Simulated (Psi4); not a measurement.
# AlH2Br (SMILES [AlH2][Br]): a chain of runs

We compute a structure relaxation (PBEh-3c/def2-mSVP), then vibrational wavenumbers of AlH2Br. 

The calculation is run with Psi4 1.11.

1 further run of the same task is left out (for a known fault of the program).

## (1) The molecule

AlH2Br has 4 atoms, charge 0, and is taken as a singlet. As SMILES, `[AlH2][Br]`. All atoms were displaced at random from a relaxed shape. The run starts from this shape.

Bond lengths: Al1–Br2 2.222 Å, Al1–H3 1.512 Å, Al1–H4 1.626 Å. Angles: Br2–Al1–H3 121.1°, Br2–Al1–H4 114.4°, H3–Al1–H4 124.3°.

## (2) A structure relaxation at PBEh-3c/def2-mSVP (density fitting) (run 1)

albrh2.xyz

```xyz
4
AlBrH2
Al    -0.171602    -0.132570    -0.059070
Br     1.645038     0.501132     1.053443
H     -0.560535    -1.590306    -0.154307
H     -0.948070     1.074985    -0.821892
```

calc.py

```python
import psi4

psi4.set_memory('1600 MB')
psi4.set_num_threads(1)
psi4.set_output_file('albrh2.out', False)

with open('albrh2.xyz') as f:
    atoms = ''.join(f.readlines()[2:])
mol = psi4.geometry('0 1\n' + atoms + '')

psi4.set_options({
    'geom_maxiter': 60,
})

e, wfn = psi4.optimize("pbeh-3c", return_wfn=True)
print(f'total energy {e:.8f} hartree = {e * 27.211386:.5f} eV')
mol.save_xyz_file('final.xyz', False)
for k, v in sorted(psi4.core.scalar_variables().items()):
    print(f'{k:45s} {v:18.10f}')
```

Started as:

```
$ python calc.py
```

albrh2.out:

```text
Psi4 1.11 release

gradient() will perform analytic gradient computation.

   => Loading Basis Set <=

    Name: DEF2-MSVP
    Role: ORBITAL
    Keyword: BASIS

   => PBEH3C: Empirical Dispersion <=

        s6 =       1.000000
        s8 =       0.000000
        a1 =       0.486000
        a2 =       4.500000

         ---------------------------------------------------------
                                   SCF
                              RKS Reference
                        1 Threads,   1525 MiB Core
         ---------------------------------------------------------

  ==> Geometry <==

    Molecular point group: c1
    Full point group: C1

    Geometry (in Angstrom), charge = 0, multiplicity = 1:

       Center              X                  Y                   Z               Mass
    ------------   -----------------  -----------------  -----------------  -----------------
         AL          -1.317620304803    -0.461088144163    -0.805564372845    26.981538530000
         BR           0.499019695197     0.172613855837     0.306948627155    78.918337600000
         H           -1.706553304803    -1.918824144163    -0.900801372845     1.007825032230
         H           -2.094088304803     0.746466855837    -1.568386372845     1.007825032230

  Running in c1 symmetry.

  Rotational constants: A =      4.32835  B =      0.15247  C =      0.14730 [cm^-1]
  Rotational constants: A = 129760.67997  B =   4571.02195  C =   4415.81674 [MHz]
  Nuclear repulsion =  128.668520044099864

  Charge       = 0
  Multiplicity = 1
  Electrons    = 50
  Nalpha       = 25
  Nbeta        = 25

  ==> Algorithm <==

  SCF Algorithm Type is DF.
  DIIS enabled.
  MOM disabled.
  Fractional occupation disabled.
  Guess Type is SAD.
  Energy threshold   = 1.00e-08
  Density threshold  = 1.00e-08
  Integral threshold = 1.00e-12

  ==> Primary Basis <==

  Basis Set: DEF2-MSVP
    Blend: DEF2-MSVP
    Number of shells: 24
    Number of basis functions: 54
    Number of Cartesian functions: 58
    Spherical Harmonics?: true
    Max angular momentum: 2

  ==> DFT Potential <==

   => LibXC <=

    Version 7.1.2

   => Composite Functional: PBEH3C <=

    PBE Hybrid based 3C composite method with a small basis set, gCP and D3(BJ)

    Deriv               =              1
    GGA                 =           TRUE
    Meta                =          FALSE

    Exchange Hybrid     =           TRUE
    MP2 Hybrid          =          FALSE

   => Exchange Functionals <=

    0.5800     XC_GGA_X_PBE

   => Exact (HF) Exchange <=

    0.4200               HF

   => Correlation Functionals <=

    1.0000     XC_GGA_C_PBE

   => LibXC Density Thresholds  <==

    XC_GGA_C_PBE:  1.00E-12
    XC_GGA_X_PBE:  1.00E-15

   => Molecular Quadrature <=

    Radial Scheme          =       TREUTLER
    Pruning Scheme         =           NONE
    Nuclear Scheme         =       TREUTLER

    Blocking Scheme        =         OCTREE
    BS radius alpha        =              1
    Pruning alpha          =              1
    Radial Points          =             75
    Spherical Points       =            302
    Total Points           =          86750
    Total Blocks           =            709
    Max Points             =            256
    Max Functions          =             53
    Weights Tolerance      =       1.00E-15

   => Loading Basis Set <=

    Name: (DEF2-MSVP AUX)
    Role: JKFIT
    Keyword: DF_BASIS_SCF

  ==> Integral Setup <==

  DFHelper Memory: AOs need 0.011 GiB; user supplied 1.022 GiB.
  SCF_SUBTYPE=INCORE selected. In-core MEM_DF algorithm will be used.
  Using in-core AOs.

  ==> MemDFJK: Density-Fitted J/K Matrices <==

    J tasked:                   Yes
    K tasked:                   Yes
    wK tasked:                   No
    Memory [MiB]:              1046
    Algorithm:                 Core
    Schwarz Cutoff:           1E-12
    Mask sparsity (%):       0.6859
    Fitting Condition:        1E-10

   => Auxiliary Basis Set <=

  Basis Set: (DEF2-MSVP AUX)
    Blend: DEF2-UNIVERSAL-JKFIT
    Number of shells: 110
    Number of basis functions: 430
    Number of Cartesian functions: 566
    Spherical Harmonics?: true
    Max angular momentum: 5

  Cached 100.0% of DFT collocation blocks in 0.096 [GiB].

  Minimum eigenvalue in the overlap matrix is 2.7567682721E-02.
  Reciprocal condition number of the overlap matrix is 8.1386389610E-03.
    Using symmetric orthogonalization.

  ==> Pre-Iterations <==

  SCF Guess: Superposition of Atomic Densities via on-the-fly atomic UHF (no occupation information).

   -------------------------
    Irrep   Nso     Nmo
   -------------------------
     A         54      54
   -------------------------
    Total      54      54
   -------------------------

  ==> Iterations <==

                           Total Energy        Delta E     RMS |[F,P]|

[... 3 lines left out ...]
   @DF-RKS iter   3: -2816.36162193790915   -1.96571e-01   9.79937e-04 ADIIS/DIIS
[... 3 lines left out ...]
   @DF-RKS iter   7: -2816.36347731092155   -7.91620e-08   6.53748e-07 DIIS
[... 3 lines left out ...]
  Energy and wave function converged.
[... 37 lines left out ...]
    One-Electron Energy =               -4177.4093066402538170
[... 3 lines left out ...]
    VV10 Nonlocal Energy =                  0.0000000000000000
[... 17 lines left out ...]
 Dipole Z            :          3.9864205           -4.1542277           -0.1678072
[... 125 lines left out ...]
	   Step    Total Energy     Delta E     Max Force     RMS Force      Max Disp      RMS Disp   ~
[... 132 lines left out ...]
   @DF-RKS iter   0: -2816.35776338611049   -2.81636e+03   2.23349e-03
[... 3 lines left out ...]
   @DF-RKS iter   4: -2816.36526490121014   -5.66303e-07   4.21287e-06 DIIS
[... 3 lines left out ...]
   @DF-RKS iter   8: -2816.36526495703902   -1.36424e-11   1.11994e-08 DIIS
[... 14 lines left out ...]
  @DF-RKS Final Energy: -2816.36526495703629
[... 6 lines left out ...]
    DFT Exchange-Correlation Energy =     -64.1413661353175826
[... 17 lines left out ...]
 Dipole X            :          6.2102253           -6.5637438           -0.3535185
[... 89 lines left out ...]
	                                 ==> Convergence Check <==
[... 75 lines left out ...]
    Weights Tolerance      =       1.00E-15
[... 23 lines left out ...]
   @DF-RKS iter   2: -2816.36445064160853   -9.49435e-05   8.12706e-05 DIIS
[... 3 lines left out ...]
   @DF-RKS iter   6: -2816.36446242537477   -2.98587e-09   3.30016e-07 DIIS
[... 3 lines left out ...]
  Energy and wave function converged.
[... 17 lines left out ...]
    One-Electron Energy =               -4173.0336951512235828
[... 3 lines left out ...]
    VV10 Nonlocal Energy =                  0.0000000000000000
[... 17 lines left out ...]
 Dipole Z            :          4.0245505           -4.2014339           -0.1768834
[... 94 lines left out ...]
	   Step    Total Energy     Delta E     Max Force     RMS Force      Max Disp      RMS Disp
[... 90 lines left out ...]
   @DF-RKS iter   0: -2816.36831725272805   -2.81637e+03   1.03241e-03
[... 3 lines left out ...]
   @DF-RKS iter   4: -2816.36552186450263   -9.40813e-08   1.54626e-06 DIIS
[... 3 lines left out ...]
   @DF-RKS iter   8: -2816.36552187102097   -2.27374e-12   4.30295e-09 DIIS
[... 17 lines left out ...]
    Nuclear Repulsion Energy =            126.9725334902931309
[... 3 lines left out ...]
    Empirical Dispersion Energy =           0.0031192836716544
[... 17 lines left out ...]
 Dipole Y            :          1.9743246           -2.1020320           -0.1277074
[... 90 lines left out ...]
	Measures of convergence in internal coordinates in au.
[... 93 lines left out ...]
                           Total Energy        Delta E     RMS |[F,P]|
[... 4 lines left out ...]
   @DF-RKS iter   3: -2816.36579389734607   -3.42427e-07   4.09383e-06 DIIS
[... 3 lines left out ...]
   @DF-RKS iter   7: -2816.36579394949786   -1.00044e-11   1.13456e-08 DIIS
[... 14 lines left out ...]
  @DF-RKS Final Energy: -2816.36579394949695
[... 6 lines left out ...]
    DFT Exchange-Correlation Energy =     -64.1403282705109632
[... 17 lines left out ...]
 Dipole X            :          6.1748138           -6.6201616           -0.4453478
[... 89 lines left out ...]
	                                 ==> Convergence Check <==
[... 75 lines left out ...]
    Weights Tolerance      =       1.00E-15
[... 23 lines left out ...]
   @DF-RKS iter   2: -2816.36580034696908   -1.19874e-07   3.88383e-06 DIIS
[... 3 lines left out ...]
   @DF-RKS iter   6: -2816.36580038032207   -6.82121e-12   6.92474e-09 DIIS
[... 17 lines left out ...]
    Nuclear Repulsion Energy =            127.1610329982844689
[... 3 lines left out ...]
    Empirical Dispersion Energy =           0.0031135522745082
[... 17 lines left out ...]
 Dipole Y            :          1.9414868           -2.0827069           -0.1412201
[... 90 lines left out ...]
	Measures of convergence in internal coordinates in au.
[... 93 lines left out ...]
                           Total Energy        Delta E     RMS |[F,P]|
[... 4 lines left out ...]
   @DF-RKS iter   3: -2816.36580085640571   -9.75888e-10   2.49164e-07 DIIS
[... 3 lines left out ...]
  Energy and wave function converged.
[... 9 lines left out ...]
    Doubly Occupied:

       1A   -484.520007     2A    -63.182094     3A    -56.885260
       4A    -56.884337     5A    -56.883926     6A    -56.644370
       7A     -9.010901     8A     -6.780508     9A     -6.776131
[... 4 lines of this table left out ...]
      22A     -0.389836    23A     -0.384717    24A     -0.357340
      25A     -0.336720

    Virtual:

      26A     -0.047668    27A      0.029963    28A      0.075823
      29A      0.107300    30A      0.132101    31A      0.293813
      32A      0.300798    33A      0.317461    34A      0.392073
[... 6 lines of this table left out ...]
      53A      3.588513    54A      3.776971

    Final Occupation by Irrep:
              A
    DOCC [    25 ]
    NA   [    25 ]
    NB   [    25 ]

  @DF-RKS Final Energy: -2816.36580085652895

   => Energetics <=

    Nuclear Repulsion Energy =            127.1780483224675038
    One-Electron Energy =               -4174.4781841701842495
    Two-Electron Energy =                1295.0720138826072798
    DFT Exchange-Correlation Energy =     -64.1407937894911981
    Empirical Dispersion Energy =           0.0031148980713480
    VV10 Nonlocal Energy =                  0.0000000000000000
    Total Energy =                      -2816.3658008565289492

Computation Completed

Properties will be evaluated at   0.000000,   0.000000,   0.000000 [a0]

Properties computed using the SCF density matrix

 Multipole Moments:

 ------------------------------------------------------------------------------------
     Multipole            Electronic (a.u.)      Nuclear  (a.u.)        Total (a.u.)
 ------------------------------------------------------------------------------------

 L = 1.  Multiply by 2.5417464519 to convert [e a0] to [Debye]
 Dipole X            :          6.1719972           -6.6168055           -0.4448083
 Dipole Y            :          1.9370479           -2.0767242           -0.1396763
 Dipole Z            :          3.9566275           -4.2416699           -0.2850423
 Magnitude           :                                                    0.5464550

 ------------------------------------------------------------------------------------

	total time  =          1 seconds =       0.02 minutes

         ------------------------------------------------------------
                                   SCF GRAD
         ------------------------------------------------------------

  ==> Geometry <==

    Molecular point group: c1
    Full point group: C1

    Geometry (in Angstrom), charge = 0, multiplicity = 1:

       Center              X                  Y                   Z               Mass
    ------------   -----------------  -----------------  -----------------  -----------------
         AL          -1.328715603040    -0.417045695139    -0.851735120255    26.981538530000
         BR           0.503412924518     0.158005633778     0.322700358050    78.918337600000
         H           -1.723891690503    -1.936297083756    -0.892818266786     1.007825032230
         H           -2.123720510488     0.728738809151    -1.573732727908     1.007825032230

  Nuclear repulsion =  127.178048322467504

   => Molecular Quadrature <=

    Radial Scheme          =       TREUTLER
    Pruning Scheme         =           NONE
    Nuclear Scheme         =       TREUTLER

    Blocking Scheme        =         OCTREE
    BS radius alpha        =              1
    Pruning alpha          =              1
    Radial Points          =             75
    Spherical Points       =            302
    Total Points           =          86795
    Total Blocks           =            706
    Max Points             =            256
    Max Functions          =             53
    Weights Tolerance      =       1.00E-15

  -Total Gradient:
     Atom            X                  Y                   Z
    ------   -----------------  -----------------  -----------------
       1       -0.000001081397    -0.000015113623     0.000005754736
       2        0.000006617214     0.000003892013     0.000002934128
       3       -0.000001351304     0.000031712815    -0.000007337050
       4        0.000002849107    -0.000018289360     0.000003164091

	total time  =          1 seconds =       0.02 minutes

    			-----------------------------------------

    			 OPTKING 3.0: for geometry optimizations

    			        with contributions from

    			-----------------------------------------

	                            ===> Fragment 1 <==

	 Z (Atomic Numbers)          Masses                          Geom
	      13.000000            26.981539         -2.51090859 -0.78810215 -1.60954611
	      35.000000            78.918338          0.95131256  0.29858737  0.60981530
	       1.000000             1.007825         -3.25768317 -3.65907119 -1.68718200
	       1.000000             1.007825         -4.01325013  1.37711677 -2.97392385

	 - Coordinate -           - BOHR/RAD -       - ANG/DEG -
	 R(1,2)           =         4.253638           2.250928
	 R(1,3)           =         2.967518           1.570343
	 R(1,4)           =         2.967613           1.570393
[... 5 lines of this table left out ...]
	 O(4,1,2,3)       =         0.000069           0.003979

	        --- Internal Coordinate Step in ANG or DEG, aJ/ANG or AJ/DEG ---
	-------------------------------------------------------------------------------
	           Coordinate      Previous         Force          Change          New
	           ----------      --------        ------          ------        ------
	               R(1,2)       2.25093       -0.00005       -0.00002       2.25091
	               R(1,3)       1.57034        0.00024        0.00010       1.57044
	               R(1,4)       1.57039        0.00013        0.00005       1.57044
[... 5 lines of this table left out ...]
	           O(4,1,2,3)       0.00398       -0.00000       -0.00255       0.00143
	-------------------------------------------------------------------------------

	                                 ==> Convergence Check <==

	Measures of convergence in internal coordinates in au.

	Criteria marked as inactive (o), active & met (*), and active & unmet ( ).

	----------------------------------------------------------------------------------------------
	   Step    Total Energy     Delta E     Max Force     RMS Force      Max Disp      RMS Disp
	----------------------------------------------------------------------------------------------
	  Convergence Criteria     1.00e-06 *    3.00e-04 *             o    1.20e-03 *             o
	----------------------------------------------------------------------------------------------
	     7   -2816.36580086   -4.76e-07 *    2.91e-05 *    1.53e-05 o    1.88e-04 *    1.14e-04 o  ~
	----------------------------------------------------------------------------------------------

Next Geometry in Ang
	Fragment 1 (Ang)

	   Al  -1.3287469883  -0.4170128649  -0.8517857024
	   Br   0.5033672463   0.1579440093   0.3226841471
	    H  -1.7238017295  -1.9364019361  -0.8927313009
	    H  -2.1237334081   0.7288724558  -1.5737529007

    Final optimized geometry and variables:
    Molecular point group: c1
    Full point group: C1

    Geometry (in Angstrom), charge = 0, multiplicity = 1:

    AL          -1.328715603040    -0.417045695139    -0.851735120255
    BR           0.503412924518     0.158005633778     0.322700358050
    H           -1.723891690503    -1.936297083756    -0.892818266786
    H           -2.123720510488     0.728738809151    -1.573732727908

[set-up sections that repeat, and orbital energies of the middle runs, are left out above]
```

Standard output:

```text
Optimizer: Optimization complete!
total energy -2816.36580086 hartree = -76637.21692 eV
CURRENT ENERGY                                  -2816.3658008565
CURRENT REFERENCE ENERGY                        -2816.3658008565
DD SOLVATION ENERGY                                 0.0000000000
DFT FUNCTIONAL TOTAL ENERGY                     -2816.3689157546
DFT TOTAL ENERGY                                -2816.3658008565
DFT VV10 ENERGY                                     0.0000000000
DFT XC ENERGY                                     -64.1407937895
DISPERSION CORRECTION ENERGY                       -0.0009071971
GRID ELECTRONS ALPHA                               24.9999986641
GRID ELECTRONS BETA                                24.9999986641
GRID ELECTRONS TOTAL                               49.9999973281
NUCLEAR REPULSION ENERGY                          127.1780483225
ONE-ELECTRON ENERGY                             -4174.4781841702
OPTIMIZATION ITERATIONS                             7.0000000000
PBEH3C DISPERSION CORRECTION ENERGY                -0.0009071971
PCM POLARIZATION ENERGY                             0.0000000000
PE ENERGY                                           0.0000000000
SCF ITERATION ENERGY                            -2816.3658008565
SCF ITERATIONS                                      6.0000000000
SCF TOTAL ENERGY                                -2816.3658008565
TWO-ELECTRON ENERGY                              1295.0720138826
XC GRID RADIAL POINTS                              75.0000000000
XC GRID SPHERICAL POINTS                          302.0000000000
XC GRID TOTAL POINTS                            86795.0000000000
```

Wall time 14 s (1 thread of Intel Xeon 6975P-C (Granite Rapids), shared host); peak memory 0.37 GiB.

The path in brief:

| step | energy from the first frame kept (eV) | largest force (eV/Å) |
| --- | --- | --- |
| 0 | 0.0000 | 1.6547 |
| 1 | -0.0486 | 0.3361 |
| 2 | -0.0268 | 0.9994 |
| 3 | -0.0556 | 0.2815 |
| 4 | -0.0630 | 0.0361 |
| 5 | -0.0632 | 0.0081 |
| 6 | -0.0632 | 0.0017 |

After the run. Bond lengths: Al1–Br2 2.251 Å, Al1–H3 1.570 Å, Al1–H4 1.570 Å. Angles: Br2–Al1–H3 117.8°, Br2–Al1–H4 117.7°, H3–Al1–H4 124.5°.

## (3) Vibrational wavenumbers at PBEh-3c/def2-mSVP (density fitting) (run 2)

input.in

```
memory 1600 mb

molecule {
  0 1
  Al    -0.182697    -0.088528    -0.105241
  Br     1.649431     0.486524     1.069195
  H     -0.577873    -1.607779    -0.146324
  H     -0.977702     1.057257    -0.827238
}

set {
  t 298.15
  rotational_symmetry_number 2
}

E, wfn = frequency('pbeh-3c', return_wfn=True)
```

Started as:

```
$ psi4 input.in input.out -n 1
```

input.out (excerpt; [...] marks lines left out):

```text
[...]
  Running in c1 symmetry.
[...]
  Nuclear repulsion =  127.178049304198268
[...]
  Multiplicity = 1
[...]
  Nalpha       = 25
  Nbeta        = 25
[...]
    Number of basis functions: 54
[...]
   @DF-RKS iter   1: -2816.08757460173319   -1.62872e+00   2.37153e-02 DIIS/ADIIS
[...]
   @DF-RKS iter   9: -2816.36580065698081   -2.59206e-11   7.95033e-09 DIIS
[...]
  @DF-RKS Final Energy: -2816.36580065698081
   => Energetics <=
    Nuclear Repulsion Energy =            127.1750677167582921
    One-Electron Energy =               -4174.4718330520554446
    Two-Electron Energy =                1295.0685402367589631
    DFT Exchange-Correlation Energy =     -64.1406917598792461
    Empirical Dispersion Energy =           0.0031162014364553
    VV10 Nonlocal Energy =                  0.0000000000000000
    Total Energy =                      -2816.3658006569808094
[...]
  -Total Gradient:
     Atom            X                  Y                   Z
    ------   -----------------  -----------------  -----------------
       1        0.000099654179    -0.000178445247     0.000100227552
       2        0.000010690795    -0.000017052282     0.000008968034
       3        0.000022932728     0.000037478623     0.000008492465
       4       -0.000126268362     0.000160304882    -0.000113201645
[...]
  ==> Harmonic Vibrational Analysis <==
[...]
  Freq [cm^-1]                 428.5846            512.3466            610.6986
[...]
  IR activ [km/mol]            44.6545             59.3033             229.4080
[...]
  Freq [cm^-1]                 797.9941           2024.2745           2041.8116
[...]
  IR activ [km/mol]            333.2891            90.9080             213.3950
[...]
  Total E_0, Enthalpy at 0 [K]                                                        -2816.35118480 [Eh]
[...]
  Total H, Enthalpy at  298.15 [K]                                                    -2816.34667619 [Eh]
[...]
  Total G, Gibbs energy at  298.15 [K]                                                -2816.37664914 [Eh]
[...]
```

The script printed:

```text
Warning: used thermodynamics relations inappropriate for low-frequency modes: ['428.5846' '512.3466' '610.6986']
```

Run time: 36 s. Hardware: 1 thread of Intel Xeon 6975P-C (Granite Rapids), shared host; peak memory 0.39 GiB.

[end of part 1 of 2]
